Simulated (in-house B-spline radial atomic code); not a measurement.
**Sg⁴⁶⁺: excited configurations**

Wanted: excitation energies of Sg⁴⁶⁺ as differences of total energies (ΔSCF).

The numbers are computed with in-house B-spline radial atomic code version 1 (Dirac-Hartree-Fock, average of configuration, Fermi nucleus, basis-set limit), except any that are marked as measured or tabulated.

## (1) Starting point

| Property | Result |
| --- | --- |
| element | seaborgium (Z = 106) |
| charge | +46 |
| electrons | 60 |
| configuration | [Kr] 4d10 4f14 |
| Hamiltonian | Dirac-Coulomb |
| nucleus | Fermi, rms radius 5.967 fm |

Outer shells as boxes (Hund's rule):

[Kr] 4d10 4f14
```
[Kr] core
4d [↑↓][↑↓][↑↓][↑↓][↑↓]
4f [↑↓][↑↓][↑↓][↑↓][↑↓][↑↓][↑↓]
```

The configuration is taken from the isoelectronic series, and need not be the lowest at this charge.

Settings of the run:

```ini
Z = 106
electrons = 60.0
configuration = [Kr] 4d10 4f14
hamiltonian = dirac
method = hf
spin_polarised = False
nucleus = fermi
rms_radius = 5.966643181944908
mass_number = 269
atomic_mass = 269.128495
speed_of_light = 137.035999084
```

This reference run was done before. Its total energy is -39522.514639 hartree, and its levels are (the highest eight at most):

```csv
orbital,occupation,energy (eV),<r> (bohr)
3d5/2,6,-7101.75,0.1179
4s1/2,2,-4150.51,0.2500
4p1/2,2,-3928.06,0.2459
4p3/2,4,-3367.23,0.2826
4d3/2,4,-3022.40,0.2734
4d5/2,6,-2924.24,0.2836
4f5/2,6,-2477.17,0.2611
4f7/2,8,-2448.61,0.2658
```

## (2) [Kr] 4d9 4f14 8s1

Changes to the settings of step 1:

```diff
@@ -2,3 +2,3 @@
 electrons = 60.0
-configuration = [Kr] 4d10 4f14
+configuration = [Kr] 4d9 4f14 8s1
 hamiltonian = dirac
```

From the run's result record (rounded, not every field):

```text
{
  "status": "converged",
  "iterations": 8,
  "energy [hartree]": {"total": -39437.5793347, "kinetic": 53475.3227112, "nuclear": -102270.095405, "coulomb": 9887.63694116, "exact_exchange": -530.443581534},
  "breit [hartree]": {"gaunt": 70.09747, "retardation": -7.148038, "frequency_dependence": -1.969185},
  "qed [hartree]": {"self_energy": 64.8567, "uehling": -20.72892, "wichmann_kroll": 1.264139},
  "recoil [hartree]": 0.04220226,
  "total_with_corrections [hartree]": -39331.1649645,
  "orbitals [hartree, bohr; first row names the columns]": [
    ["name", "occ", "eps", "<r>"],
    ["1s1/2", 2.0, -6174.1869, 0.010877],
    ["2s1/2", 2.0, -1284.9149, 0.044665],
    ["2p1/2", 2.0, -1247.7602, 0.035266],
    ["2p3/2", 4.0, -954.20591, 0.04755],
    ["3s1/2", 2.0, -390.93231, 0.11719],
    ["3p1/2", 2.0, -373.74679, 0.10902],
    ["3p3/2", 4.0, -302.66525, 0.13063],
    ["3d3/2", 4.0, -276.52217, 0.11189],
    ["3d5/2", 6.0, -263.59374, 0.11797],
    ["4s1/2", 2.0, -154.62115, 0.24937],
    ["4p1/2", 2.0, -146.41866, 0.2452],
    ["4p3/2", 4.0, -125.66876, 0.2816],
    ["4d3/2", 3.6, -113.13448, 0.27209],
    ["4d5/2", 5.4, -109.49461, 0.28208],
    ["4f5/2", 6.0, -93.10828, 0.25939],
    ["4f7/2", 8.0, -92.045918, 0.26399],
    ["8s1/2", 1.0, -23.841119, 1.4826]
  ],
  "sum_r [bohr^k]": {"-1": 965.3191, "1": 12.27121, "2": 5.296287},
  "energy_minus_base [hartree]": 84.9353048,
  "energy_minus_base_with_corrections [hartree]": 84.8451479
}
```

Wall time 0.83 s (1 thread, shared host).

energy_minus_base is the energy less that of the reference run.

## (3) Configuration [Kr] 4d10 4f13 5d1

Changes to the settings of step 2:

```diff
@@ -2,3 +2,3 @@
 electrons = 60.0
-configuration = [Kr] 4d9 4f14 8s1
+configuration = [Kr] 4d10 4f13 5d1
 hamiltonian = dirac
```

Main fields:

```text
{
  "status": "converged",
  "iterations": 9,
  "energy [hartree]": {"total": -39492.4443323, "kinetic": 53530.7599821, "nuclear": -102450.581759, "coulomb": 9959.35967509, "exact_exchange": -531.982230352},
  "breit [hartree]": {"gaunt": 70.22451, "retardation": -7.169424, "frequency_dependence": -1.970541},
  "qed [hartree]": {"self_energy": 64.84104, "uehling": -20.72118, "wichmann_kroll": 1.263702},
  "recoil [hartree]": 0.04222519,
  "total_with_corrections [hartree]": -39385.9339952,
  "orbitals [hartree, bohr; first row names the columns]": [
    ["name", "occ", "eps", "<r>"],
    ["1s1/2", 2.0, -6172.4113, 0.010877],
    ["2s1/2", 2.0, -1283.2647, 0.044671],
    ["2p1/2", 2.0, -1246.0682, 0.035271],
    ["2p3/2", 4.0, -952.59063, 0.047561],
    ["3s1/2", 2.0, -389.72414, 0.11723],
    ["3p1/2", 2.0, -372.50473, 0.10906],
    ["3p3/2", 4.0, -301.4883, 0.13068],
    ["3d3/2", 4.0, -275.28509, 0.11182],
    ["3d5/2", 6.0, -262.38129, 0.11789],
    ["4s1/2", 2.0, -153.61279, 0.24945],
    ["4p1/2", 2.0, -145.44075, 0.24528],
    ["4p3/2", 4.0, -124.69559, 0.28172],
    ["4d3/2", 4.0, -112.03664, 0.27239],
    ["4d5/2", 6.0, -108.39792, 0.28244],
    ["4f5/2", 5.5714, -92.125015, 0.25958],
    ["4f7/2", 7.4286, -91.062943, 0.26419],
    ["5d3/2", 0.4, -61.000955, 0.52547],
    ["5d5/2", 0.6, -59.695978, 0.53812]
  ],
  "sum_r [bohr^k]": {"-1": 967.0216, "1": 11.34417, "2": 3.183564},
  "energy_minus_base [hartree]": 30.0703072,
  "energy_minus_base_with_corrections [hartree]": 30.0761172
}
```

Wall time 0.91 s (1 thread, shared host).

## (4) Configuration [Kr] 4d9 4f14 5s1

Changes to the settings of step 3:

```diff
@@ -2,3 +2,3 @@
 electrons = 60.0
-configuration = [Kr] 4d10 4f13 5d1
+configuration = [Kr] 4d9 4f14 5s1
 hamiltonian = dirac
```

Main fields:

```text
{
  "status": "converged",
  "iterations": 9,
  "energy [hartree]": {"total": -39491.2870986, "kinetic": 53553.1222006, "nuclear": -102487.110132, "coulomb": 9974.18741428, "exact_exchange": -531.486581045},
  "breit [hartree]": {"gaunt": 70.18592, "retardation": -7.159321, "frequency_dependence": -1.967281},
  "qed [hartree]": {"self_energy": 64.94301, "uehling": -20.75854, "wichmann_kroll": 1.265787},
  "recoil [hartree]": 0.04225397,
  "total_with_corrections [hartree]": -39384.7352756,
  "orbitals [hartree, bohr; first row names the columns]": [
    ["name", "occ", "eps", "<r>"],
    ["1s1/2", 2.0, -6172.4095, 0.010877],
    ["2s1/2", 2.0, -1283.2952, 0.044666],
    ["2p1/2", 2.0, -1246.0895, 0.035268],
    ["2p3/2", 4.0, -952.57342, 0.047553],
    ["3s1/2", 2.0, -389.4444, 0.1172],
    ["3p1/2", 2.0, -372.22083, 0.10903],
    ["3p3/2", 4.0, -301.16687, 0.13066],
    ["3d3/2", 4.0, -274.99636, 0.11191],
    ["3d5/2", 6.0, -262.07577, 0.118],
    ["4s1/2", 2.0, -153.30645, 0.2495],
    ["4p1/2", 2.0, -145.05402, 0.2454],
    ["4p3/2", 4.0, -124.35178, 0.28205],
    ["4d3/2", 3.6, -111.79345, 0.27253],
    ["4d5/2", 5.4, -108.16686, 0.28259],
    ["4f5/2", 6.0, -91.74792, 0.25995],
    ["4f7/2", 8.0, -90.690688, 0.26458],
    ["5s1/2", 1.0, -77.567735, 0.46161]
  ],
  "sum_r [bohr^k]": {"-1": 967.3672, "1": 11.26566, "2": 3.09748},
  "energy_minus_base [hartree]": 31.2275409,
  "energy_minus_base_with_corrections [hartree]": 31.2748368
}
```

Run time: 0.88 s. Hardware: 1 thread, shared host.

Radial density 4πr²n(r) and radial functions P(r) = rR(r):

```csv
r (bohr),4πr²n,4d5/2,5s1/2
0.00107,55.67,0.0001,0.2874
0.00157,82.19,0.0002,0.3407
0.00231,115.3,0.0007,0.3873
0.00339,149.8,0.0021,0.4108
0.00499,175.7,0.0061,0.3852
0.00734,180.3,0.0173,0.2758
0.0108,163.6,0.0471,0.0535
0.0159,154.5,0.1214,-0.2647
0.0233,183.4,0.2854,-0.5454
0.0343,210.6,0.6001,-0.5245
0.0504,179.7,1.0442,0.0206
0.0741,183.6,1.3370,0.7383
0.109,203.0,0.8620,0.5439
0.160,139.5,-0.6396,-0.7527
0.235,149.2,-2.0187,-0.9202
0.346,81.25,-1.7662,1.0222
0.509,11.95,-0.6094,1.7595
0.748,0.4805,-0.0653,0.5976
1.10,0.001762,-0.0013,0.0408
1.62,9.411e-08,0.0000,0.0003
```

On the record's full grid the radial density has clear maxima near r = 0.0060, 0.034, 0.090, 0.23 bohr.

X-ray form factor of the spherical density:

```csv
sinθ/λ (1/Å),f (electrons)
0,60.000
0.1,59.772
0.2,59.097
0.3,57.998
0.4,56.511
0.6,52.574
0.8,47.751
1,42.537
1.4,32.588
1.8,24.840
2.5,17.121
4,11.067
6,6.528
```

## (5) Configuration [Kr] 4d9 4f14 5g1

Changes to the settings of step 4:

```diff
@@ -2,3 +2,3 @@
 electrons = 60.0
-configuration = [Kr] 4d9 4f14 5s1
+configuration = [Kr] 4d9 4f14 5g1
 hamiltonian = dirac
```

Main fields:

```text
{
  "status": "converged",
  "iterations": 9,
  "energy [hartree]": {"total": -39459.8959572, "kinetic": 53492.543415, "nuclear": -102375.81429, "coulomb": 9954.33293223, "exact_exchange": -530.958014917},
  "breit [hartree]": {"gaunt": 70.08502, "retardation": -7.147582, "frequency_dependence": -1.96938},
  "qed [hartree]": {"self_energy": 64.8389, "uehling": -20.72295, "wichmann_kroll": 1.263807},
  "recoil [hartree]": 0.04217732,
  "total_with_corrections [hartree]": -39353.5059629,
  "orbitals [hartree, bohr; first row names the columns]": [
    ["name", "occ", "eps", "<r>"],
    ["1s1/2", 2.0, -6173.1345, 0.010877],
    ["2s1/2", 2.0, -1283.825, 0.044665],
    ["2p1/2", 2.0, -1246.6821, 0.035265],
    ["2p3/2", 4.0, -953.11731, 0.047549],
    ["3s1/2", 2.0, -389.79832, 0.11719],
    ["3p1/2", 2.0, -372.62156, 0.10901],
    ["3p3/2", 4.0, -301.52912, 0.13062],
    ["3d3/2", 4.0, -275.39589, 0.11188],
    ["3d5/2", 6.0, -262.46426, 0.11796],
    ["4s1/2", 2.0, -153.46533, 0.24945],
    ["4p1/2", 2.0, -145.26927, 0.24527],
    ["4p3/2", 4.0, -124.5359, 0.28177],
    ["4d3/2", 3.6, -112.00476, 0.27228],
    ["4d5/2", 5.4, -108.37004, 0.28232],
    ["4f5/2", 6.0, -91.981366, 0.25968],
    ["4f7/2", 8.0, -90.920428, 0.26431],
    ["5g7/2", 0.44444, -46.198034, 0.53197],
    ["5g9/2", 0.55556, -46.135632, 0.53365]
  ],
  "sum_r [bohr^k]": {"-1": 966.3163, "1": 11.32869, "2": 3.168482},
  "energy_minus_base [hartree]": 62.6186823,
  "energy_minus_base_with_corrections [hartree]": 62.5041495
}
```

Run time: 1.1 s. Hardware: 1 thread, shared host.

## (6) [Kr] 4d9 4f14 6d1

Changes to the settings of step 5:

```diff
@@ -2,3 +2,3 @@
 electrons = 60.0
-configuration = [Kr] 4d9 4f14 5g1
+configuration = [Kr] 4d9 4f14 6d1
 hamiltonian = dirac
```

Main fields:

```text
{
  "status": "converged",
  "iterations": 8,
  "energy [hartree]": {"total": -39452.9579088, "kinetic": 53486.5069615, "nuclear": -102330.533454, "coulomb": 9921.6934864, "exact_exchange": -530.624902438},
  "breit [hartree]": {"gaunt": 70.10712, "retardation": -7.150601, "frequency_dependence": -1.96951},
  "qed [hartree]": {"self_energy": 64.83891, "uehling": -20.7226, "wichmann_kroll": 1.263786},
  "recoil [hartree]": 0.04220196,
  "total_with_corrections [hartree]": -39346.5486002,
  "orbitals [hartree, bohr; first row names the columns]": [
    ["name", "occ", "eps", "<r>"],
    ["1s1/2", 2.0, -6173.5581, 0.010877],
    ["2s1/2", 2.0, -1284.2704, 0.044666],
    ["2p1/2", 2.0, -1247.12, 0.035266],
    ["2p3/2", 4.0, -953.56741, 0.047551],
    ["3s1/2", 2.0, -390.32772, 0.1172],
    ["3p1/2", 2.0, -373.14251, 0.10902],
    ["3p3/2", 4.0, -302.07183, 0.13064],
    ["3d3/2", 4.0, -275.92038, 0.1119],
    ["3d5/2", 6.0, -262.99522, 0.11798],
    ["4s1/2", 2.0, -154.0698, 0.24944],
    ["4p1/2", 2.0, -145.87148, 0.24526],
    ["4p3/2", 4.0, -125.13327, 0.2817],
    ["4d3/2", 3.6, -112.59987, 0.27218],
    ["4d5/2", 5.4, -108.9634, 0.28218],
    ["4f5/2", 6.0, -92.566371, 0.25954],
    ["4f7/2", 8.0, -91.505576, 0.26415],
    ["6d3/2", 0.4, -39.624658, 0.83478],
    ["6d5/2", 0.6, -38.95306, 0.85009]
  ],
  "sum_r [bohr^k]": {"-1": 965.8891, "1": 11.63649, "2": 3.651728},
  "energy_minus_base [hartree]": 69.5567307,
  "energy_minus_base_with_corrections [hartree]": 69.4615122
}
```

Wall time 0.82 s (1 thread, shared host).

## (7) All configurations in order

| net move | configuration | energy above the reference (eV) | with Breit, QED, recoil (eV) | largest <r> (bohr) |
| --- | --- | --- | --- | --- |
| 4f → 5d | [Kr] 4d10 4f13 5d1 | 818.25 | 818.41 | 0.538 |
| 4d → 5s | [Kr] 4d9 4f14 5s1 | 849.74 | 851.03 | 0.462 |
| 4d → 5g | [Kr] 4d9 4f14 5g1 | 1703.94 | 1700.82 | 0.534 |
| 4d → 6d | [Kr] 4d9 4f14 6d1 | 1892.74 | 1890.14 | 0.850 |
| 4d → 8s | [Kr] 4d9 4f14 8s1 | 2311.21 | 2308.75 | 1.48 |

Quantum defects of the promoted electron, δ = n − ζ/√(−2ε) with ζ = 47 and ε its orbital energy in hartree:

| promotion | δ |
| --- | --- |
| 4f → 5d | 0.717 |
| 4d → 5s | 1.227 |
| 4d → 5g | 0.109 |
| 4d → 6d | 0.693 |
| 4d → 8s | 1.194 |

What this shows: The lowest of them is 4f → 5d at 818.25 eV and the highest 4d → 8s at 2311.21 eV. Two partly filled shells share a symmetry and can mix in the average, which may lower the energy, for: 4d → 6d. These are averages over configurations, without correlation, not spectroscopic levels.
